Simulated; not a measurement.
# GaO₂−: geometry and frequencies at several levels

Wanted for GaO₂−: geometry and frequencies at several levels. Charge -1.

Program: an electronic-structure code. Level of theory: the levels named in each step. These are calculated values, not measurements.

**1. The system as given**

Bond lengths: O1–Ga2 1.642 Å, Ga2–O3 1.642 Å. Angles: O1–Ga2–O3 180.0°.

Coordinates:

```xyz
3

O     0.0000    0.0000   -1.6419
Ga    0.0000    0.0000    0.0000
O     0.0000    0.0000    1.6419
```

**2. A rough first relaxation, PBE-D4/def2-SVPD**

This run stands in another session on the same molecule. It ended at:

```xyz
3

O     0.0000    0.0000   -1.7143
Ga    0.0000    0.0000    0.0000
O     0.0000    0.0000    1.7143
```

**3. Relaxation, HF/STO-3G**

File input.yaml:

```yaml
crystal:
  periodic: [false, false, false]
  atoms:
    - { symbol: O, position_ang: [0.0, 0.0, -1.71429114] }
    - { symbol: Ga, position_ang: [0.0, 0.0, -1.0e-08] }
    - { symbol: O, position_ang: [0.0, 0.0, 1.71429115] }
total_charge: -1
basis:
  gaussian: { orbitals: STO-3G }
hamiltonian:
  xc: hf
relax:
  f_tol: 0.002
  max_steps: 150
```

On the command line:

```console
$ dft run input.yaml --threads 2 --pin off --max-ram 5120MiB --backend cpu --events-out ev --progress --plain --runs-dir out
```

Output, cut to the lines that bear on the results:

```text
Warning: RAYON_NUM_THREADS=2 ignored (pool sized by the plan → 2); use --threads N
[...]
Functional definition: HF
[...]
338 factors; integrals over basis functions are off by at most 9.8e-6 eV
[...]
mean field -55738.52610702 eV, -2048.3530535032 hartree, gradient 7.5e-5 eV, S^2 0.000000; 0 other end points of the search recorded, 0 dependent functions left out
[...]
reference -55738.52610702 eV, -2048.3530535032 hartree; 24, 24 occupied and 4, 4 virtual orbitals, 338 factors
relax step   1: F+E_penalty+E_count = -55738.52610702 eV  Δ(F+E_penalty+E_count) = +0.000e0 eV  max|allowed force component| = 8.540e0 eV/Å  Δτ_max = 0.0000 Å  (36 SCF iters, accepted)
[...]
relax step   6: F+E_penalty+E_count = -55741.22861684 eV  Δ(F+E_penalty+E_count) = -1.482e-5 eV  max|allowed force component| = 6.848e-3 eV/Å  Δτ_max = 0.0005 Å  (26 SCF iters, accepted)
[...]
relax step   7: F+E_penalty+E_count = -55741.22861743 eV  Δ(F+E_penalty+E_count) = -5.839e-7 eV  max|allowed force component| = 6.046e-6 eV/Å  Δτ_max = 0.0001 Å  (27 SCF iters, accepted)
338 factors; integrals over basis functions are off by at most 1.1e-5 eV
[...]
mean field -55741.22861743 eV, -2048.4523689286 hartree, gradient 7.9e-5 eV, S^2 0.000000; 1 other end points of the search recorded, 0 dependent functions left out
[...]
reference -55741.22861743 eV, -2048.4523689286 hartree; 24, 24 occupied and 4, 4 virtual orbitals, 338 factors
Total energy: -55741.22861743 eV, -2048.4523689286 hartree
Atom 0 at    -0.000000    -0.000000    -1.474985 Å, force    -0.000000     0.000000     0.000006 eV/Å
Atom 1 at     0.000000     0.000000    -0.000000 Å, force     0.000000    -0.000000     0.000000 eV/Å
Atom 2 at    -0.000000    -0.000000     1.474985 Å, force    -0.000000     0.000000    -0.000006 eV/Å
Dipole moment:    -0.000000     0.000000     0.000000 e Å
```

Wall time 4.4 s (2 threads of Intel Xeon at 2.50GHz (Skylake/Cascade Lake), shared host); peak memory 0.088 GiB.

Step by step:

| step | E - E(step 1) (eV) | largest force component (eV/Å) |
| --- | --- | --- |
| 1 | 0.0000 | 8.5404 |
| 2 | -2.1256 | 5.4394 |
| 3 | -1.6121 | 12.1380 |
| 4 | -2.6953 | 0.7451 |
| 5 | -2.7025 | 0.0353 |
| 6 | -2.7025 | 0.0068 |
| 7 | -2.7025 | 0.0000 |

Step 1 is the start. Step 3 was tried and not accepted.

Before: Bond lengths: O1–Ga2 1.714 Å, Ga2–O3 1.714 Å. Angles: O1–Ga2–O3 180.0°.

After: Bond lengths: O1–Ga2 1.475 Å, Ga2–O3 1.475 Å. Angles: O1–Ga2–O3 180.0°.

**4. Frequencies, HF/STO-3G**

File input.yaml:

```yaml
crystal:
  periodic: [false, false, false]
  atoms:
    - { symbol: O, position_ang: [0.0, 0.0, -1.47498463] }
    - { symbol: Ga, position_ang: [0.0, 0.0, 0.0] }
    - { symbol: O, position_ang: [0.0, 0.0, 1.47498463] }
total_charge: -1
basis:
  gaussian: { orbitals: STO-3G }
hamiltonian:
  xc: hf
phonons: {}
```

On the command line:

```console
$ dft run input.yaml --threads 2 --pin off --max-ram 5120MiB --backend cpu --events-out ev --progress --plain --runs-dir out
```

Output, cut to the lines that bear on the results:

```text
Warning: RAYON_NUM_THREADS=2 ignored (pool sized by the plan → 2); use --threads N
[...]
[... 1 set-up line as earlier in the session ...]
[...]
346 factors; integrals over basis functions are off by at most 1.0e-5 eV
[...]
mean field -55741.22867668 eV, -2048.4523711063 hartree, gradient 5.6e-5 eV, S^2 0.000000; 0 other end points of the search recorded, 0 dependent functions left out
[...]
reference -55741.22867668 eV, -2048.4523711063 hartree; 24, 24 occupied and 4, 4 virtual orbitals, 346 factors
[...]
346 factors; integrals over basis functions are off by at most 1.0e-5 eV
[...]
mean field -55741.22867597 eV, -2048.4523710800 hartree, gradient 1.4e-6 eV, S^2 0.000000; 0 other end points of the search recorded, 0 dependent functions left out
[...]
reference -55741.22867597 eV, -2048.4523710800 hartree; 24, 24 occupied and 4, 4 virtual orbitals, 346 factors
[...]
346 factors; integrals over basis functions are off by at most 1.0e-5 eV
[...]
mean field -55741.22846611 eV, -2048.4523633680 hartree, gradient 1.6e-6 eV, S^2 0.000000; 0 other end points of the search recorded, 0 dependent functions left out
[...]
reference -55741.22846611 eV, -2048.4523633680 hartree; 24, 24 occupied and 4, 4 virtual orbitals, 346 factors
[...]
346 factors; integrals over basis functions are off by at most 1.0e-5 eV
mean field -55741.22846611 eV, -2048.4523633680 hartree, gradient 1.6e-6 eV, S^2 0.000000; 0 other end points of the search recorded, 0 dependent functions left out
[...]
reference -55741.22846611 eV, -2048.4523633680 hartree; 24, 24 occupied and 4, 4 virtual orbitals, 346 factors
Total energy: -55741.22867668 eV, -2048.4523711063 hartree
Atom 0 at     0.000000     0.000000    -1.474985 Å, force     0.000000    -0.000000     0.000180 eV/Å
Atom 1 at     0.000000     0.000000     0.000000 Å, force    -0.000000    -0.000000     0.000000 eV/Å
Atom 2 at     0.000000     0.000000     1.474985 Å, force     0.000000     0.000000    -0.000180 eV/Å
Dipole moment:     0.000000    -0.000000    -0.000000 e Å
Vibrations: 106.67 106.67 914.05 1171.31 cm⁻¹, zero-point energy 0.142502 eV
```

Run time: 5.7 s. Hardware: 2 threads of Intel Xeon at 2.50GHz (Skylake/Cascade Lake), shared host; peak memory 0.088 GiB.

Harmonic frequencies (cm⁻¹; negative: imaginary): 107, 107, 914, 1171.

**5. Relaxation, HF/def2-SVPD**

File input.yaml:

```yaml
crystal:
  periodic: [false, false, false]
  atoms:
    - { symbol: O, position_ang: [0.0, 0.0, -1.71429114] }
    - { symbol: Ga, position_ang: [0.0, 0.0, -1.0e-08] }
    - { symbol: O, position_ang: [0.0, 0.0, 1.71429115] }
total_charge: -1
basis:
  gaussian: { orbitals: def2-SVPD }
hamiltonian:
  xc: hf
relax:
  f_tol: 0.002
  max_steps: 150
```

On the command line:

```console
$ dft run input.yaml --threads 2 --pin off --max-ram 5120MiB --backend cpu --events-out ev --progress --plain --runs-dir out
```

Output, cut to the lines that bear on the results:

```text
Warning: RAYON_NUM_THREADS=2 ignored (pool sized by the plan → 2); use --threads N
[...]
[... 1 set-up line as earlier in the session ...]
[...]
854 factors; integrals over basis functions are off by at most 4.7e-4 eV
[...]
mean field -56398.37837118 eV, -2072.6021769470 hartree, gradient 1.5e-5 eV, S^2 0.000000; 0 other end points of the search recorded, 0 dependent functions left out
[...]
reference -56398.37837118 eV, -2072.6021769470 hartree; 24, 24 occupied and 60, 60 virtual orbitals, 854 factors
relax step   1: F+E_penalty+E_count = -56398.37837118 eV  Δ(F+E_penalty+E_count) = +0.000e0 eV  max|allowed force component| = 1.417e0 eV/Å  Δτ_max = 0.0000 Å  (40 SCF iters, accepted)
[...]
relax step   4: F+E_penalty+E_count = -56398.43490581 eV  Δ(F+E_penalty+E_count) = -3.946e-5 eV  max|allowed force component| = 8.031e-3 eV/Å  Δτ_max = 0.0012 Å  (45 SCF iters, accepted)
[...]
relax step   5: F+E_penalty+E_count = -56398.43490739 eV  Δ(F+E_penalty+E_count) = -1.576e-6 eV  max|allowed force component| = 6.320e-6 eV/Å  Δτ_max = 0.0002 Å  (46 SCF iters, accepted)
854 factors; integrals over basis functions are off by at most 4.5e-4 eV
[...]
mean field -56398.43490739 eV, -2072.6042546144 hartree, gradient 1.4e-5 eV, S^2 0.000000; 1 other end points of the search recorded, 0 dependent functions left out
[...]
reference -56398.43490739 eV, -2072.6042546144 hartree; 24, 24 occupied and 60, 60 virtual orbitals, 854 factors
Total energy: -56398.43490739 eV, -2072.6042546144 hartree
Atom 0 at    -0.000000    -0.000000    -1.675802 Å, force     0.000000    -0.000000     0.000006 eV/Å
Atom 1 at     0.000000     0.000000    -0.000000 Å, force     0.000000    -0.000000    -0.000000 eV/Å
Atom 2 at    -0.000000    -0.000000     1.675802 Å, force    -0.000000     0.000000    -0.000006 eV/Å
Dipole moment:     0.000000     0.000000    -0.000000 e Å
```

Wall time 13 s (2 threads of Intel Xeon at 2.50GHz (Skylake/Cascade Lake), shared host); peak memory 0.17 GiB.

The steps of the relaxation:

```csv
step,E - E(step 1) (eV),largest force component (eV/Å)
1,0.0000,1.4175
2,-0.0482,0.5694
3,-0.0565,0.0411
4,-0.0565,0.0080
5,-0.0565,0.0000
```

Step 1 is the start.

Before: Bond lengths: O1–Ga2 1.714 Å, Ga2–O3 1.714 Å. Angles: O1–Ga2–O3 180.0°.

After: Bond lengths: O1–Ga2 1.676 Å, Ga2–O3 1.676 Å. Angles: O1–Ga2–O3 180.0°.

**6. Frequencies, HF/def2-SVPD**

File input.yaml:

```yaml
crystal:
  periodic: [false, false, false]
  atoms:
    - { symbol: O, position_ang: [0.0, 0.0, -1.67580183] }
    - { symbol: Ga, position_ang: [0.0, 0.0, -1.0e-08] }
    - { symbol: O, position_ang: [0.0, 0.0, 1.67580183] }
total_charge: -1
basis:
  gaussian: { orbitals: def2-SVPD }
hamiltonian:
  xc: hf
phonons: {}
```

On the command line:

```console
$ dft run input.yaml --threads 2 --pin off --max-ram 5120MiB --backend cpu --events-out ev --progress --plain --runs-dir out
```

Output, cut to the lines that bear on the results:

```text
Warning: RAYON_NUM_THREADS=2 ignored (pool sized by the plan → 2); use --threads N
[...]
[... 1 set-up line as earlier in the session ...]
[...]
854 factors; integrals over basis functions are off by at most 4.5e-4 eV
[...]
mean field -56398.43490756 eV, -2072.6042546206 hartree, gradient 1.2e-5 eV, S^2 0.000000; 0 other end points of the search recorded, 0 dependent functions left out
[...]
reference -56398.43490756 eV, -2072.6042546206 hartree; 24, 24 occupied and 60, 60 virtual orbitals, 854 factors
[...]
854 factors; integrals over basis functions are off by at most 4.5e-4 eV
[...]
mean field -56398.43490388 eV, -2072.6042544855 hartree, gradient 4.0e-6 eV, S^2 0.000000; 0 other end points of the search recorded, 0 dependent functions left out
[...]
reference -56398.43490388 eV, -2072.6042544855 hartree; 24, 24 occupied and 60, 60 virtual orbitals, 854 factors
[...]
854 factors; integrals over basis functions are off by at most 4.5e-4 eV
[...]
reference -56398.43466387 eV, -2072.6042456651 hartree; 24, 24 occupied and 60, 60 virtual orbitals, 854 factors
[...]
854 factors; integrals over basis functions are off by at most 4.5e-4 eV
[...]
mean field -56398.43466386 eV, -2072.6042456650 hartree, gradient 4.0e-6 eV, S^2 0.000000; 0 other end points of the search recorded, 0 dependent functions left out
[...]
reference -56398.43466386 eV, -2072.6042456650 hartree; 24, 24 occupied and 60, 60 virtual orbitals, 854 factors
Total energy: -56398.43490756 eV, -2072.6042546206 hartree
Atom 0 at     0.000000     0.000000    -1.675802 Å, force    -0.000000     0.000000     0.000007 eV/Å
Atom 1 at     0.000000     0.000000    -0.000000 Å, force     0.000000    -0.000000     0.000000 eV/Å
Atom 2 at     0.000000     0.000000     1.675802 Å, force    -0.000000     0.000000    -0.000007 eV/Å
Dipole moment:     0.000000    -0.000000    -0.000000 e Å
Vibrations: 241.53 241.53 834.27 983.30 cm⁻¹, zero-point energy 0.142620 eV
```

Wall time 23 s (2 threads of Intel Xeon at 2.50GHz (Skylake/Cascade Lake), shared host); peak memory 0.17 GiB.

Harmonic frequencies (cm⁻¹; negative: imaginary): 242, 242, 834, 983.

**7. Relaxation, LDA/def2-SVPD**

File input.yaml:

```yaml
crystal:
  periodic: [false, false, false]
  atoms:
    - { symbol: O, position_ang: [0.0, 0.0, -1.71429114] }
    - { symbol: Ga, position_ang: [0.0, 0.0, -1.0e-08] }
    - { symbol: O, position_ang: [0.0, 0.0, 1.71429115] }
total_charge: -1
basis:
  gaussian: { orbitals: def2-SVPD }
hamiltonian:
  xc: lda
relax:
  f_tol: 0.002
  max_steps: 150
```

On the command line:

```console
$ dft run input.yaml --threads 2 --pin off --max-ram 5120MiB --backend cpu --events-out ev --progress --plain --runs-dir out
```

Output, cut to the lines that bear on the results:

```text
Warning: RAYON_NUM_THREADS=2 ignored (pool sized by the plan → 2); use --threads N
[...]
Functional definition: SPW92
[...]
785 factors; their error is unknown
[...]
mean field -56352.71047894 eV, -2070.9239128622 hartree, gradient 2.8e-6 eV, S^2 0.000000; 0 other end points of the search recorded, 0 dependent functions left out
[...]
reference -56352.71050911 eV, -2070.9239139706 hartree; 24, 24 occupied and 60, 60 virtual orbitals, 785 factors
relax step   1: F+E_penalty+E_count = -56352.71047894 eV  Δ(F+E_penalty+E_count) = +0.000e0 eV  max|allowed force component| = 8.901e-1 eV/Å  Δτ_max = 0.0000 Å  (28 SCF iters, accepted)
[...]
relax step   4: F+E_penalty+E_count = -56352.73594546 eV  Δ(F+E_penalty+E_count) = +1.023e-6 eV  max|allowed force component| = 6.586e-3 eV/Å  Δτ_max = 0.0003 Å  (19 SCF iters, rejected (line search))
[...]
relax step   5: F+E_penalty+E_count = -56352.73594672 eV  Δ(F+E_penalty+E_count) = -2.355e-7 eV  max|allowed force component| = 2.056e-6 eV/Å  Δτ_max = 0.0001 Å  (20 SCF iters, accepted)
785 factors; their error is unknown
mean field -56352.73594672 eV, -2070.9248487855 hartree, gradient 8.3e-6 eV, S^2 0.000000; 1 other end points of the search recorded, 0 dependent functions left out
[...]
reference -56352.73597671 eV, -2070.9248498878 hartree; 24, 24 occupied and 60, 60 virtual orbitals, 785 factors
Total energy: -56352.73597671 eV, -2070.9248498878 hartree
Atom 0 at    -0.000000    -0.000000    -1.686411 Å, force    -0.000000    -0.000000     0.000002 eV/Å
Atom 1 at     0.000000     0.000000    -0.000000 Å, force     0.000000     0.000000     0.000000 eV/Å
Atom 2 at    -0.000000    -0.000000     1.686411 Å, force     0.000000    -0.000000    -0.000002 eV/Å
Dipole moment:     0.000000    -0.000000    -0.000000 e Å
```

Run time: 6 s. Hardware: 2 threads of Intel Xeon at 2.50GHz (Skylake/Cascade Lake), shared host; peak memory 0.15 GiB.

Relaxation path:

| step | energy from step 1 (eV) | largest force component (eV/Å) |
| --- | --- | --- |
| 1 | 0.0000 | 0.8901 |
| 2 | -0.0200 | 0.4261 |
| 3 | -0.0255 | 0.0029 |
| 4 | -0.0255 | 0.0066 |
| 5 | -0.0255 | 0.0000 |

Step 1 is the start. Step 4 was tried and not accepted.

Before: Bond lengths: O1–Ga2 1.714 Å, Ga2–O3 1.714 Å. Angles: O1–Ga2–O3 180.0°.

After: Bond lengths: O1–Ga2 1.686 Å, Ga2–O3 1.686 Å. Angles: O1–Ga2–O3 180.0°.

(Continued in part 2 of 2.)
